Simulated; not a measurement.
# interstitial B in Si: molecular dynamics, part 2 of 3

The plan is to see whether the interstitial stays in its void or moves on. The start is relaxed first. Runs: 150 steps of 1.5 fs under a Nosé-Hoover thermostat at 600 K; 100 steps of 1 fs under a Nosé-Hoover thermostat at 840 K. The host cell (diamond) has 16 atoms; the extra atom is the last.

DFT PBE, plane waves, PAW, scalar-relativistic, collinear spin. Earlier steps stand in the parts before.

## (4) Run 1

150 steps of 1.5 fs under a Nosé-Hoover thermostat at 600 K, from the relaxed start.

input.yaml

```yaml
crystal:
  lattice:
    - [0.0, 5.43, 5.43]
    - [5.43, 0.0, 5.43]
    - [5.43, 5.43, 0.0]
  atoms:
    - { symbol: Si, position: [-0.00018799, 0.00517764, 0.00123818] }
    - { symbol: Si, position: [0.12649608, 0.12580919, 0.12494936] }
    - { symbol: Si, position: [-0.00042602, -0.00075306, 0.49794246] }
    - { symbol: Si, position: [0.11946892, 0.1234839, 0.62453335] }
    - { symbol: Si, position: [-0.00188525, 0.49801627, -0.00241931] }
    - { symbol: Si, position: [0.12234831, 0.62245411, 0.12278241] }
    - { symbol: Si, position: [0.0010219, 0.50126646, 0.50563624] }
    - { symbol: Si, position: [0.1267484, 0.62640712, 0.62535551] }
    - { symbol: Si, position: [0.4996824, -0.00060587, -0.00099111] }
    - { symbol: Si, position: [0.62435109, 0.12466549, 0.12031961] }
    - { symbol: Si, position: [0.50238387, 0.00243933, 0.50275825] }
    - { symbol: Si, position: [0.62739461, 0.12727031, 0.62681965] }
    - { symbol: Si, position: [0.50493251, 0.49988944, 0.00107124] }
    - { symbol: Si, position: [0.62590258, 0.6261667, 0.12496158] }
    - { symbol: Si, position: [0.49962504, 0.49944371, 0.49803166] }
    - { symbol: Si, position: [0.62351363, 0.61953621, 0.62487766] }
    - { symbol: B, position: [0.81624612, 0.31411425, 0.80555367] }
magnetization:
  spin_polarized: true
basis:
  ecutwfc: 420.0
kpoints:
  mp_grid: { grid: [2, 2, 2] }
hamiltonian:
  xc: pbe
  pseudopotentials: { kind: paw, paw: { folder: soft_1 } }
scf:
  occupations: { method: fermi_dirac, width: 0.05 }
  lower_state_search: "off"
md:
  timestep: 1.5
  n_steps: 150
  ensemble: nvt_nose_hoover
  temperature: 600.0
  initial_velocities: maxwell_boltzmann
  seed: 490307
  nose_hoover: { tau: 200.0, chain_length: 3 }
```

Launch:

```console
> dft run input.yaml --threads 1 --pin off --max-ram 3072MiB --backend cpu --events-out ev --progress --plain --runs-dir out
```

What it wrote (excerpt; [...] marks lines left out):

```text
Warning: md: disabling space-group detection — thermal motion breaks the input geometry's symmetry, so no spatial operation reduces the k-mesh or symmetrises the density; time reversal is kept, so that k and −k are solved as one point where they differ and the mesh holds both, and exact [...]
Warning: RAYON_NUM_THREADS=1 ignored (pool sized by the plan → 1); use --threads N
[...]
Pseudopotentials: kind: paw
Pseudopotential: Si, paw, valence charge 4, recommended cutoff 420 eV (normal), <dir>
Pseudopotential: B, paw, valence charge 3, recommended cutoff 420 eV (normal), <dir>
Functional definition: PBE
[...]
md step     6: t =     9.00 fs  T =   408.2 K  F+E_penalty+E_count = -10323.73738769 eV  E_kin = 0.844191 eV  conserved = -10322.89331677 eV  (6 SCF iters)
[...]
md step     9: t =    13.50 fs  T =   269.0 K  F+E_penalty+E_count = -10323.44814940 eV  E_kin = 0.556301 eV  conserved = -10322.89226303 eV  (6 SCF iters)
[...]
md step    12: t =    18.00 fs  T =   194.6 K  F+E_penalty+E_count = -10323.29350242 eV  E_kin = 0.402409 eV  conserved = -10322.89196133 eV  (6 SCF iters)
md step    13: t =    19.50 fs  T =   189.4 K  F+E_penalty+E_count = -10323.28279583 eV  E_kin = 0.391801 eV  conserved = -10322.89205189 eV  (5 SCF iters)
```

## (5) More of the same log: dynamics from the start

Output, continued (excerpt; [...] marks lines left out):

```text
md step    14: t =    21.00 fs  T =   193.6 K  F+E_penalty+E_count = -10323.29136953 eV  E_kin = 0.400430 eV  conserved = -10322.89221655 eV  (6 SCF iters)
[...]
md step    30: t =    45.00 fs  T =   302.8 K  F+E_penalty+E_count = -10323.50664390 eV  E_kin = 0.626186 eV  conserved = -10322.89330335 eV  (6 SCF iters)
[...]
  atom   4  Si     0.53331522     0.81382299     0.68998243
  atom   5  Si    -1.51267299    -0.22893206     0.36034370
  atom   6  Si     0.54688095     0.72800283    -0.27699926
  atom   7  Si    -1.54627372     0.01184059     0.09811296
  atom   8  Si     0.94368352     1.00705295    -0.06697524
[...]
--- MD trajectory: 150 steps, t = 0.0 → 225.0 fs ---
  final state: T = 379.7 K   F+E_penalty+E_count = -10323.30137237 eV   E_kin = 0.785270 eV
  conserved energy: peak-to-peak 3.056e-3 eV (1.798e-4 eV/atom) over 225.0 fs
```

Wall time 17 min (1 thread of Arm Neoverse V1, shared host); peak memory 0.63 GiB.

## (6) Frames and traces

The trajectory, every 8 steps (energies from step 0); msd is the mean square displacement from the start, the centre of mass held:

```tsv
time (fs)	T (K)	potential energy change (meV/atom)	conserved energy change (meV/atom)	msd B (Å²)	msd Si (Å²)
0.0	600	0.0	0.00	0.000	0.000
12.0	311	35.3	0.14	0.017	0.006
24.0	224	45.9	0.14	0.056	0.013
36.0	382	27.0	0.06	0.096	0.017
48.0	258	42.6	0.13	0.131	0.025
60.0	269	41.6	0.11	0.164	0.031
72.0	312	37.2	0.07	0.186	0.037
84.0	166	55.7	0.16	0.204	0.043
96.0	318	37.8	0.09	0.234	0.044
108.0	409	28.3	0.08	0.272	0.045
120.0	325	40.0	0.14	0.309	0.049
132.0	400	32.4	0.11	0.337	0.054
144.0	452	28.1	0.09	0.334	0.062
156.0	397	36.8	0.15	0.335	0.076
168.0	477	29.0	0.09	0.381	0.095
180.0	382	42.7	0.14	0.482	0.117
192.0	364	46.4	0.14	0.609	0.141
204.0	448	38.0	0.10	0.765	0.162
216.0	386	47.2	0.15	0.886	0.183
225.0	380	49.1	0.15	0.884	0.198
```

time (fs), T (K) and a bar:
```
      0.0        600 ##############################
     10.5        358 ############
     19.5        189 
     30.0        324 ##########
     39.0        376 ##############
     49.5        239 ####
     58.5        251 ####
     69.0        336 ###########
     78.0        221 ##
     88.5        192 
     97.5        343 ###########
    108.0        409 ################
    117.0        344 ###########
    127.5        345 ###########
    136.5        451 ###################
    147.0        427 #################
    156.0        397 ###############
    166.5        476 #####################
    175.5        429 #################
    186.0        347 ############
    195.0        389 ###############
    205.5        448 ###################
    214.5        396 ###############
    225.0        380 ##############
```

Pair distribution over the second half of the run:

```tsv
r (Å)	g Si–Si	g Si–B
0.68	0.00	0.00
0.84	0.00	0.00
1.00	0.00	0.00
1.16	0.00	0.00
1.32	0.00	0.00
1.48	0.00	0.00
1.64	0.00	0.00
1.80	0.00	0.00
1.96	0.00	6.29
2.12	0.11	3.49
2.28	3.84	0.00
2.44	3.03	0.00
2.60	0.45	0.00
2.76	0.10	0.08
2.92	0.07	0.58
3.08	0.06	0.89
```

First peaks of g(r) that rise above 1 (not always the tallest), and, where a minimum follows, the mean number of second-named atoms round a first-named one up to the next minimum:

```tsv
pair	peak (Å)	height	minimum (Å)	neighbours
Si–Si	2.36	4.7	2.84	4.0
Si–B	2.04	7.3	2.28	0.2
```

Maxima of the velocity power spectrum (cm⁻¹, relative height; resolution about 300 cm⁻¹): 440 (100).

## (7) Frames from the trajectory

Positions (Å) and forces (eV/Å):

```xyz
17
Lattice="0.000 5.430 5.430 5.430 0.000 5.430 5.430 5.430 0.000" Properties=species:S:1:pos:R:3:forces:R:3 pbc="T T T" time_fs=37.5 T=382 dE=0.4594
Si    0.003    0.107   -0.122    0.216   -0.570    0.361
Si    1.293    1.282    1.357   -0.020    0.480    0.132
Si    2.695    2.576    0.030    0.187    0.400    0.129
Si    4.074    4.029    1.234   -0.591   -0.076    0.626
Si    2.578    0.016    2.804    0.615    0.097    0.019
Si    4.087    1.438    3.992   -0.466   -0.076   -0.408
Si    5.639    2.708    2.692   -0.107    0.744   -0.141
Si    6.829    4.065    4.239   -0.552   -0.303   -0.477
Si   -0.013    2.763    2.606   -0.424   -0.206    0.643
Si    1.311    3.873    4.177    0.298    0.604   -0.541
Si    2.744    5.430    2.728    0.063   -0.838    0.329
Si    4.087    6.817    4.046    0.190    0.203   -0.688
Si    2.788    2.679    5.526    0.394    0.497   -0.240
Si    3.990    4.212    6.844    0.138   -0.500   -0.061
Si    5.355    5.459    5.415    0.450   -0.013    0.320
Si    6.865    6.728    6.719   -0.573   -0.357    0.165
B     5.986    9.103    6.197    0.180   -0.085   -0.168
17
Lattice="0.000 5.430 5.430 5.430 0.000 5.430 5.430 5.430 0.000" Properties=species:S:1:pos:R:3:forces:R:3 pbc="T T T" time_fs=75.0 T=269 dE=0.7239
Si    0.015    0.055   -0.146   -0.168    0.674    0.182
Si    1.246    1.359    1.399    0.374   -0.388   -0.266
Si    2.729    2.579    0.052   -0.376   -0.281   -0.678
Si    3.985    3.973    1.336    0.191    0.248   -0.587
Si    2.601    0.049    2.842   -0.588   -0.138   -0.024
Si    4.084    1.542    3.841    0.263   -0.154    0.479
Si    5.701    2.889    2.545    0.005   -1.261    0.072
Si    6.732    3.992    4.243    0.815    0.852    0.096
Si   -0.059    2.778    2.682    0.006    0.470   -0.390
Si    1.397    3.904    4.117   -0.782   -0.604    0.998
Si    2.736    5.184    2.837    0.323    1.444   -0.946
Si    4.068    6.792    3.909   -0.181   -0.561    1.493
Si    2.867    2.710    5.537   -0.632   -0.731   -0.273
Si    3.961    4.237    6.859    0.579   -0.174    0.225
Si    5.380    5.473    5.458   -0.357    0.095   -0.562
Si    6.887    6.619    6.769    0.540    0.488    0.384
B     5.984    9.225    6.215   -0.013    0.019   -0.202
17
Lattice="0.000 5.430 5.430 5.430 0.000 5.430 5.430 5.430 0.000" Properties=species:S:1:pos:R:3:forces:R:3 pbc="T T T" time_fs=112.5 T=381 dE=0.5480
Si   -0.054    0.241   -0.073   -0.037   -0.273    0.236
Si    1.288    1.381    1.387   -0.433    0.544    0.341
Si    2.623    2.555   -0.089    0.063    0.567    0.646
Si    3.967    3.966    1.217   -0.286   -0.075   -0.140
Si    2.557    0.059    2.792    1.265    0.228   -0.492
Si    4.161    1.528    3.827   -0.616   -0.294    0.082
Si    5.753    2.781    2.496   -0.060    0.909    0.358
Si    6.806    4.122    4.188   -0.629   -0.527   -0.460
Si   -0.078    2.792    2.730   -0.168   -0.790    0.305
Si    1.286    3.839    4.281    0.314    0.362   -0.739
Si    2.772    5.278    2.775    0.046   -0.913    0.956
Si    4.048    6.687    4.120    0.358    0.883   -1.433
Si    2.819    2.582    5.522    1.034    0.650   -0.367
Si    4.010    4.189    6.860   -0.411   -0.378   -0.195
Si    5.405    5.489    5.464    0.645   -0.588    0.964
Si    7.003    6.616    6.823   -0.828   -0.165   -0.531
B     5.889    9.305    6.119   -0.256   -0.140    0.469
17
Lattice="0.000 5.430 5.430 5.430 0.000 5.430 5.430 5.430 0.000" Properties=species:S:1:pos:R:3:forces:R:3 pbc="T T T" time_fs=150.0 T=403 dE=0.5987
Si   -0.130    0.308    0.103    0.059   -0.125   -0.077
Si    1.271    1.535    1.469    0.654   -0.632   -0.587
Si    2.521    2.658   -0.133    0.179   -0.536   -0.487
Si    3.788    4.041    1.099    0.553    0.502    0.777
Si    2.791    0.089    2.577   -1.433   -0.330    0.503
Si    4.166    1.449    3.805    0.922    0.256   -0.034
Si    5.741    2.862    2.546   -0.538   -0.694   -1.395
Si    6.765    4.179    4.013    0.892    1.004    0.465
Si   -0.117    2.670    2.838    0.355    1.429   -0.270
Si    1.232    3.889    4.328    0.061   -0.296    0.124
Si    2.786    5.152    2.938   -0.291    0.727   -0.411
Si    4.124    6.730    4.116   -0.914   -1.341    1.393
Si    2.947    2.583    5.415   -1.149   -0.702   -0.352
Si    4.021    4.003    6.800    0.837    0.153    0.403
Si    5.496    5.349    5.606   -0.399    0.603   -1.110
Si    7.012    6.615    6.785    0.599    0.035    0.882
B     5.762    9.285    6.156   -0.387   -0.054    0.176
17
Lattice="0.000 5.430 5.430 5.430 0.000 5.430 5.430 5.430 0.000" Properties=species:S:1:pos:R:3:forces:R:3 pbc="T T T" time_fs=187.5 T=346 dE=0.8164
Si   -0.161    0.319    0.235   -0.065    0.769   -0.460
Si    1.373    1.577    1.422   -0.654    0.206    0.295
Si    2.520    2.694   -0.239    0.082    0.621    0.558
Si    3.625    4.219    1.216   -0.091   -0.540   -0.579
Si    2.771    0.044    2.469    1.356    0.253   -0.194
Si    4.381    1.381    3.710   -1.082   -0.274    0.205
Si    5.641    2.908    2.365    1.198    0.061    0.492
Si    6.867    4.335    3.892   -0.997   -1.208    0.311
Si   -0.072    2.737    2.957   -0.514   -1.301   -0.456
Si    1.198    3.888    4.438    0.175   -0.227   -0.153
Si    2.669    5.207    3.059   -0.045   -0.340    0.651
Si    4.018    6.558    4.334    0.697    1.627   -0.956
Si    2.832    2.432    5.286    1.236    0.164    0.499
Si    4.157    3.880    6.751   -0.658    0.254   -0.448
Si    5.549    5.387    5.538    0.617   -0.486    0.764
Si    7.148    6.553    6.911   -1.139    0.666   -0.844
B     5.496    9.267    6.055   -0.115   -0.246    0.316
17
Lattice="0.000 5.430 5.430 5.430 0.000 5.430 5.430 5.430 0.000" Properties=species:S:1:pos:R:3:forces:R:3 pbc="T T T" time_fs=225.0 T=380 dE=0.8345
Si   -0.236    0.460    0.200    0.099   -0.641    0.101
Si    1.377    1.599    1.432    0.477   -0.896   -0.342
Si    2.535    2.858   -0.161    0.135   -0.949    0.046
Si    3.440    4.332    1.260    0.533    0.814    0.690
Si    2.963    0.009    2.379   -1.513   -0.229    0.360
Si    4.340    1.328    3.651    0.547    0.728   -0.277
Si    5.816    2.884    2.326   -1.546    0.012    0.098
Si    6.808    4.223    3.838    0.944    1.007   -0.067
Si   -0.157    2.550    2.866    0.864    1.265   -0.439
Si    1.141    3.720    4.515   -0.125   -0.405   -0.217
Si    2.547    5.265    3.273    0.229    0.454   -0.461
Si    4.122    6.769    4.358   -0.942   -1.172    0.557
Si    3.035    2.310    5.331   -1.001    0.266   -0.133
Si    4.178    3.831    6.622    0.316    0.277    0.574
Si    5.642    5.324    5.565   -0.523    0.476   -0.573
Si    7.048    6.643    6.879    0.957   -1.329    0.097
B     5.284    9.303    6.080    0.550    0.321   -0.015
```

On run 1: Against a set 600 K the second half averages 403 K with a spread of 44 K (in equilibrium 17 atoms would scatter by about 122 K, over a far longer run); 38 meV/atom has gone into potential energy, and a thermostat that acts over some 200 fs has not made it up in 225 fs. The conserved energy strays from its start by at most 0.18 meV/atom, 0.4 % of the mean kinetic energy, which is good for a step of 1.5 fs. The farthest move is 0.95 Å against a mean nearest distance of 2.3 Å: a large displacement, and the run is too short to tell whether atoms leave their places. 

(Part 2 of 3 ends here.)
